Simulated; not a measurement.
# HfSn2Te6: a trial structure relaxed, part 2 of 2

The task: take a trial cell of HfSn2Te6 to zero force and stress, then test the end with a random kick.

DFT PBE, scalar-relativistic, plane waves, PAW. Earlier steps stand in the parts before.

## Step 7: Random kick, then relaxation

Atoms are moved at random (σ = 0.1 Å a coordinate) and the cell is strained at random (σ = 1.5 % a component).

Contents of input.yaml:

```yaml
crystal:
  lattice:
    - [4.0914692138, -0.0183610323, -0.0611414563]
    - [-2.0616356774, 3.5371370097, 0.0339503933]
    - [-0.319931247, 0.0204203872, 20.8981231831]
  atoms:
    - { symbol: Hf, position: [0.0205598851, -0.0128972045, 0.0024928978] }
    - { symbol: Sn, position: [-0.0262649133, -0.017188737, 0.6607264289] }
    - { symbol: Sn, position: [-0.0377033598, 0.0008865722, 0.332829606] }
    - { symbol: Te, position: [0.3130600496, 0.6027958075, 0.749169362] }
    - { symbol: Te, position: [0.3420892462, 0.6838833284, 0.0736436321] }
    - { symbol: Te, position: [0.3764831499, 0.7076045106, 0.4234166787] }
    - { symbol: Te, position: [0.6588152639, 0.3407688875, 0.9164720425] }
    - { symbol: Te, position: [0.7162063965, 0.3646565468, 0.2608007555] }
    - { symbol: Te, position: [0.636754282, 0.3294902884, 0.5804485964] }
basis:
  ecutwfc: 420
kpoints:
  mp_grid: { grid: [6, 6, 1] }
hamiltonian:
  xc: pbe
scf:
  occupations: { method: gaussian, width: 0.2 }
  lower_state_search: "off"
output:
  forces: true
  stress: true
  eigenvalues: true
relax:
  adjacent_minimum: "off"
  f_tol: 0.025
  max_steps: 60
  cell: { stress_tol: 0.25 }
```

Launch:

```bash
> dft run input.yaml --threads 4 --pin off --max-ram 8192MiB --backend cpu --events-out ev --progress --plain --runs-dir out
```

The log of the run:

```text
Warning: RAYON_NUM_THREADS=4 ignored (pool sized by the plan → 4); use --threads N
Engine: dft, aarch64-unknown-linux-gnu
Pseudopotentials: kind: paw
Pseudopotential: Hf, paw, valence charge 26, recommended cutoff 420 eV (normal), Hf.paw
Pseudopotential: Sn, paw, valence charge 14, recommended cutoff 420 eV (normal), Sn.paw
Pseudopotential: Te, paw, valence charge 16, recommended cutoff 420 eV (normal), Te.paw
Functional definition: PBE
  parameter kappa = 0.804
  parameter beta = 0.06672455060314922
  exchange = pbe_x(kappa = kappa, mu = beta*pi^2/3)
  correlation = pbe_c(beta = beta)
Crystal: 9 atoms, lattice volume = 301.579 Å³
Basis set: ecut = 420 eV, 5869 PW (Γ), exchange–correlation on 60×60×288 points (8 copies of the dense FFT grid, shifted against one another)
Bands: 90, of which v1, the nominal top of the filled ones, is band 75 counted from 1 (74 counted from 0)
Symmetry: 1 space group operations
Space group: P1 (ITA 1), of the structure as read, at distance tolerance 6.7e-5 Å
k-points: 20 of 36 (time reversal used)
Non-local potential: Hf, projectors of the file, l = 0: 3, l = 1: 2, l = 2: 2, l = 3: 3
Non-local potential: Sn, projectors of the file, l = 0: 2, l = 1: 2, l = 2: 2, l = 3: 2
Non-local potential: Te, projectors of the file, l = 0: 2, l = 1: 2, l = 2: 2, l = 3: 2
PAW form: soft (Blöchl's): semilocal exchange-correlation on the pseudo side does not see the compensation charge
PAW one-centre angular grid: Hf, 590 points (default); XC on 64 Gauss nodes
PAW one-centre angular grid: Sn, 590 points (default); XC on 64 Gauss nodes
PAW one-centre angular grid: Te, 590 points (default); XC on 64 Gauss nodes
Initial density: superposition of atomic densities (neutral atoms: chi_scale 0, normalization atom), corrected by the library's trained network
Initial wavefunctions: pseudopotential atomic-orbital guess
Functional: x = pbe(κ = 0.804, μ = 0.2195149727645171), c = pbe(β = 0.06672455060314922)
SCF iter   1: F=—  HF=-69651.552915 eV  |F-HF|=—  |Δ(HF+E_count)|=         —  Δρ=1.59e-3  dr2=3.19e-2  ethr=1.77e-3  ⟨swp⟩=7.0  Hψ=6807  notcnv=0
preconditioner: auto → LDOS  [metal: Δε(μ)=0.020 eV  Ē_g=9.874 eV  σ=0.200 eV  W_gap=0.06  n_scr=82 (ndim 8)  ℏωp=16.8 eV  f_vac=0.090  D(μ)=3.63/eV (n_scr^D=8)  β→1.0]
SCF iter   2: F=—  HF=-69651.555201 eV  |F-HF|=—  |Δ(HF+E_count)|=   2.29e-3  Δρ=8.81e-4  dr2=7.53e-3  ethr=2.12e-5  ⟨swp⟩=2.0  Hψ=3569  notcnv=0
SCF iter   3: F=—  HF=-69651.553802 eV  |F-HF|=—  |Δ(HF+E_count)|=   1.40e-3  Δρ=3.79e-4  dr2=9.38e-4  ethr=5.02e-6  ⟨swp⟩=2.0  Hψ=3144  notcnv=0
SCF iter   4: F=—  HF=-69651.553631 eV  |F-HF|=—  |Δ(HF+E_count)|=   1.71e-4  Δρ=7.26e-5  dr2=4.02e-5  ethr=6.25e-7  ⟨swp⟩=2.0  Hψ=3141  notcnv=0
SCF iter   5: F=—  HF=-69651.553707 eV  |F-HF|=—  |Δ(HF+E_count)|=   7.58e-5  Δρ=3.45e-5  dr2=1.37e-5  ethr=2.68e-8  ⟨swp⟩=2.0  Hψ=3035  notcnv=0
SCF iter   6: F=—  HF=-69651.553705 eV  |F-HF|=—  |Δ(HF+E_count)|=   1.39e-6  Δρ=1.03e-5  dr2=4.43e-7  ethr=9.13e-9  ⟨swp⟩=2.0  Hψ=2838  notcnv=0
SCF iter   7: F=—  HF=-69651.553705 eV  |F-HF|=—  |Δ(HF+E_count)|=   2.28e-7  Δρ=4.48e-6  dr2=1.27e-7  ethr=6.67e-11  ⟨swp⟩=11.1  Hψ=8577  notcnv=0
SCF iter   8: F=-69651.553705 eV  HF=-69651.553705 eV  |F-HF|=4.16e-9  |Δ(HF+E_count)|=   8.15e-9  Δρ=1.39e-6  dr2=1.03e-8  ethr=6.67e-11  ⟨swp⟩=4.0  Hψ=5780  notcnv=0
SCF 1 converged in 8 iterations: F = -69651.553705 eV  dr2 = 1.03e-8
relax step   1: F+E_penalty+E_count = -69651.55370543 eV  Δ(F+E_penalty+E_count) = +0.000e0 eV  max|allowed force component| = 2.559e0 eV/Å  Δτ_max = 0.0000 Å  P = +3.609 GPa  Ω = 301.579 Å³  (8 SCF iters, dr2 threshold 1.00e-7 eV, accepted)
[... from here on, the SCF cycles and remarks between the steps are left out ...]
relax step   2: F+E_penalty+E_count = -69652.36477784 eV  Δ(F+E_penalty+E_count) = -8.111e-1 eV  max|allowed force component| = 4.300e-1 eV/Å  Δτ_max = 0.1948 Å  P = -0.552 GPa  Ω = 310.583 Å³  energy of the carried Pulay correction = -1.673e-3 eV  (8 SCF iters, dr2 threshold 9.00e-7 eV, accepted)
relax step   3: F+E_penalty+E_count = -69652.42190651 eV  Δ(F+E_penalty+E_count) = -5.713e-2 eV  max|allowed force component| = 3.082e-1 eV/Å  Δτ_max = 0.1147 Å  P = -0.217 GPa  Ω = 309.070 Å³  energy of the carried Pulay correction = -1.395e-3 eV  (7 SCF iters, dr2 threshold 9.00e-7 eV, accepted)
relax step   4: F+E_penalty+E_count = -69652.46865123 eV  Δ(F+E_penalty+E_count) = -4.674e-2 eV  max|allowed force component| = 9.623e-2 eV/Å  Δτ_max = 0.1756 Å  P = +0.227 GPa  Ω = 310.848 Å³  energy of the carried Pulay correction = -1.721e-3 eV  (7 SCF iters, dr2 threshold 9.00e-7 eV, accepted)
relax step   5: F+E_penalty+E_count = -69652.47330506 eV  Δ(F+E_penalty+E_count) = -4.654e-3 eV  max|allowed force component| = 4.152e-2 eV/Å  Δτ_max = 0.0712 Å  P = -0.100 GPa  Ω = 313.167 Å³  energy of the carried Pulay correction = -2.144e-3 eV  (8 SCF iters, dr2 threshold 5.79e-7 eV, accepted)
relax step   6: F+E_penalty+E_count = -69652.47529486 eV  Δ(F+E_penalty+E_count) = -1.990e-3 eV  max|allowed force component| = 1.000e-2 eV/Å  Δτ_max = 0.0334 Å  P = +0.019 GPa  Ω = 311.057 Å³  energy of the carried Pulay correction = -1.759e-3 eV  (7 SCF iters, dr2 threshold 1.08e-7 eV, accepted)
relax step   7: F+E_penalty+E_count = -69652.47703187 eV  Δ(F+E_penalty+E_count) = -1.737e-3 eV  max|allowed force component| = 9.889e-3 eV/Å  Δτ_max = 0.0000 Å  P = +0.016 GPa  Ω = 311.057 Å³  stress off target by 5.53e-2 GPa  SCF on the basis re-selected at this cell (its energy is not comparable with the rows above)  (6 SCF iters)
basis re-selected at this cell: Δ(F+E_penalty+E_count) = -1.737e-3 eV, ΔP = -0.003 GPa vs the last step (what re-selecting the basis moved, of the pressure what is left beyond the Pulay correction that the steps carried, after the strain that the cell walked since its last selection, with what the two solves' SCF thresholds leave and, on support functions, any second-order correction that the steps lacked; it is no measure of the basis error at this ecutwfc). This SCF's stress stands 5.53e-2 GPa from its target on what of the cell is left free (relax.cell.stress_tol is 2.50e-1 GPa) and its largest allowed force component is 9.89e-3 eV/Å (relax.f_tol is 2.50e-2 eV/Å): within both
SCF converged after 6 iterations
Free energy (F): -69652.477032 eV
Harris-Foulkes:  -69652.477032 eV  (|F-HF|=5.37e-9)
Internal energy: -69652.386989 eV  (E = F + TS)
E sigma→0 (E₀):  -69652.432011 eV
Entropy (-TS):   -0.090043 eV (-10.005 meV/atom)
Fermi energy:    8.193037 eV
--- Per-component energies (eV) ---
  E_band       = -2109.909991
  E_kinetic    = 1872.657472
  E_local      = -21007.948288  (includes V_loc(G=0)·N_el)
  E_nonlocal   = -3168.865976
  E_hartree    = 11421.639298
  E_xc         = -1805.633461
  E_vxc        = -1076.480659  (∫ρ·V_xc dr)
  E_paw        = -43178.295362  (= ΣΔE_a)
  E_vpaw       = -1572.549324  (= ΣTr[D̂ρ^β])
  E_aug_tail   = -0.001076  (compensation charges beyond the density's cutoff)
  E_ewald      = -13785.939597
  E_smearing   = -0.090043  (= −TS)
  E_closure    = -0.000000  (closes the sum)
  Σ components = -69652.477032   (vs F -69652.477032, Δ=0.00e0)
--- Forces (eV/Å), atoms counted from 1 ---
  atom   1  Hf    -0.00142366    -0.00012549     0.00028194
  atom   2  Sn    -0.00271016    -0.00264217    -0.00012008
  atom   3  Sn     0.00398508     0.00196788     0.00174192
  atom   4  Te    -0.00096584     0.00064727     0.00737786
  atom   5  Te     0.00025648     0.00176835     0.00636249
  atom   6  Te     0.00069212    -0.00183894     0.00348778
  atom   7  Te    -0.00238799    -0.00053131    -0.00654579
  atom   8  Te     0.00110012     0.00016526    -0.00988916
  atom   9  Te     0.00145378     0.00058911    -0.00269793
  max |Σ_I F_I| component: 9.62e-7 eV/Å
--- Stress (GPa, compression-positive) ---
       -0.004020      -0.004288       0.006830
       -0.004288      -0.001425       0.001267
        0.006830       0.001267       0.054531
  P = ⅓ Tr σ = 0.0164 GPa (0.164 kbar)
--- Band table (eV; the first three rows and the last of 20) ---
  k-point 0: bands = ["-54.9205", "-28.2229", "-28.2227", "-28.2224", "-28.2224", "-28.2155", "-28.2153", "-28.2144", "-28.2142", "-28.2127", "-28.2121", "-28.2031", "-28.2031", "-28.2030", "-28.2029", "-28.1874", "-28.1873", "-28.1872", "-28.1868", "-28.1817", "-28.1814", "-28.1259", "-28.1258", "-28.1227", "-28.1226", "-28.1031", "-28.1031", "-28.1021", "-28.1019", "-28.0908", "-28.0898", "-23.5158", "-23.5054", "-23.5050", "-13.3220", "-13.3219", "-13.3219", "-13.3217", "-13.2960", "-13.2958", "-13.2941", "-13.2941", "-13.2940", "-13.2939", "-4.9122", "-4.8926", "-4.8908", "-4.8833", "-4.8831", "-4.8751", "-4.8748", "-4.1098", "-4.0039", "-3.5672", "-2.9191", "-2.7353", "-2.5298", "1.9248", "2.4068", "3.9453", "5.9707", "5.9714", "6.0030", "6.4517", "7.5971", "7.6690", "7.6751", "7.7320", "7.7331", "8.1043", "8.1068", "8.1965", "8.2032", "8.2973", "8.3036", "8.7809", "9.0244", "9.0249", "9.4145", "9.7298", "10.8576", "10.9930", "11.3680", "11.3688", "11.5120", "11.5135", "12.2141", "12.2173", "12.5237", "12.7204"]
[... 3 lines left out ...]
--- Relaxed structure (6 steps of the walk, 6 accepted, 1 SCFs on fresh bases) ---
  F+E_penalty+E_count = -69652.47703187 eV   max|allowed force component| = 9.889e-3 eV/Å   (the final SCF, on the basis selected at the relaxed cell)
  cell:  # Å, volume = 311.0569 Å³
    - [4.084328600697362, 0.0004568080208587351, -0.018306268851993365]
    - [-2.0418564156444003, 3.5367120992903067, 0.0044638320697454464]
    - [-0.09122300565165009, -0.028371837570575688, 21.532795787955873]
  atoms:
    - { symbol: Hf, position: [0.012648400020687714, -0.0024799640978666504, -0.0002397108371020991] }
    - { symbol: Sn, position: [0.005306406575342341, 0.004706683684418461, 0.6606559053422489] }
    - { symbol: Sn, position: [-0.018041706662301794, -0.0021512152317485185, 0.3395756497700272] }
    - { symbol: Te, position: [0.34307730796251834, 0.6723870419377421, 0.7446627827789182] }
    - { symbol: Te, position: [0.3501286249982367, 0.665381659629489, 0.0799204314705584] }
    - { symbol: Te, position: [0.32036408903468033, 0.6662546689986426, 0.42404818485542367] }
    - { symbol: Te, position: [0.6750163419218955, 0.32960199853133165, 0.9196057355944974] }
    - { symbol: Te, position: [0.6447470041194587, 0.32983674286524234, 0.25558773926549744] }
    - { symbol: Te, position: [0.6667535321294816, 0.33646238358274805, 0.5761832816599304] }
```

Run time: 1.9 min. Hardware: 4 threads of Arm Neoverse V2, shared host; peak memory 1.1 GiB.

The steps of the relaxation:

| step | E - E(step 1) (eV/cell) | largest force component (eV/Å) | pressure (GPa) | volume (Å³) |
| --- | --- | --- | --- | --- |
| 1 | 0.0000 | 2.5592 | 3.61 | 301.58 |
| 2 | -0.8111 | 0.4300 | -0.55 | 310.58 |
| 3 | -0.8682 | 0.3082 | -0.22 | 309.07 |
| 4 | -0.9149 | 0.0962 | 0.23 | 310.85 |
| 5 | -0.9196 | 0.0415 | -0.10 | 313.17 |
| 6 | -0.9216 | 0.0100 | 0.02 | 311.06 |
| 7 | -0.9233 | 0.0099 | 0.02 | 311.06 |

Step 1 is the start. Step 7 repeats the geometry before it on a plane-wave basis chosen anew for that cell, so its energy need not be comparable with the rows above.

|  | before | after | change |
| --- | --- | --- | --- |
| a (Å) | 4.092 | 4.084 | -0.2 % |
| b (Å) | 4.094 | 4.084 | -0.3 % |
| c (Å) | 20.901 | 21.533 | +3.0 % |
| α (°) | 89.03 | 89.88 | +1.0 % |
| β (°) | 91.73 | 90.50 | -1.3 % |
| γ (°) | 120.50 | 119.99 | -0.4 % |
| volume (Å³/atom) | 33.51 | 34.56 | +3.1 % |
| shortest distance (Å) | 2.618 | 2.922 | +11.6 % |
| space group (0.01 Å) | P1 | P1 | same |

Change from the reference: 0.0 meV/atom, +0.3 % in volume. At a tolerance of 0.1 Å, which suits this loose relaxation, its space group is P1.

## Step 8: What came out

What follows sums up all 2 parts.

| quantity | value |
| --- | --- |
| symmetry at the end (tolerance 0.05 Å) | space group P-3m1 (No. 164) |
| conventional cell | a = 4.091 Å, b = 4.091 Å, c = 21.407 Å, α = 90.00°, β = 90.00°, γ = 120.00° |
| volume | 34.47 Å³/atom |
| energy over the elements, grey Sn | -0.33 eV/atom |
| gap on the mesh | none (metal) |

What this shows: The space group P-3m1 (No. 164) is kept, at nearly the size of the first guess. A negative formation energy is needed for stability but isn't enough; other structures and compounds were not set against it here. The kick test gives no clear verdict at this accuracy. Spin-orbit coupling is left out for Hf, Te. Where a structure here is layered, its layers are held mostly by dispersion, which this level lacks, so their spacing and the stiffness across them are unreliable there.
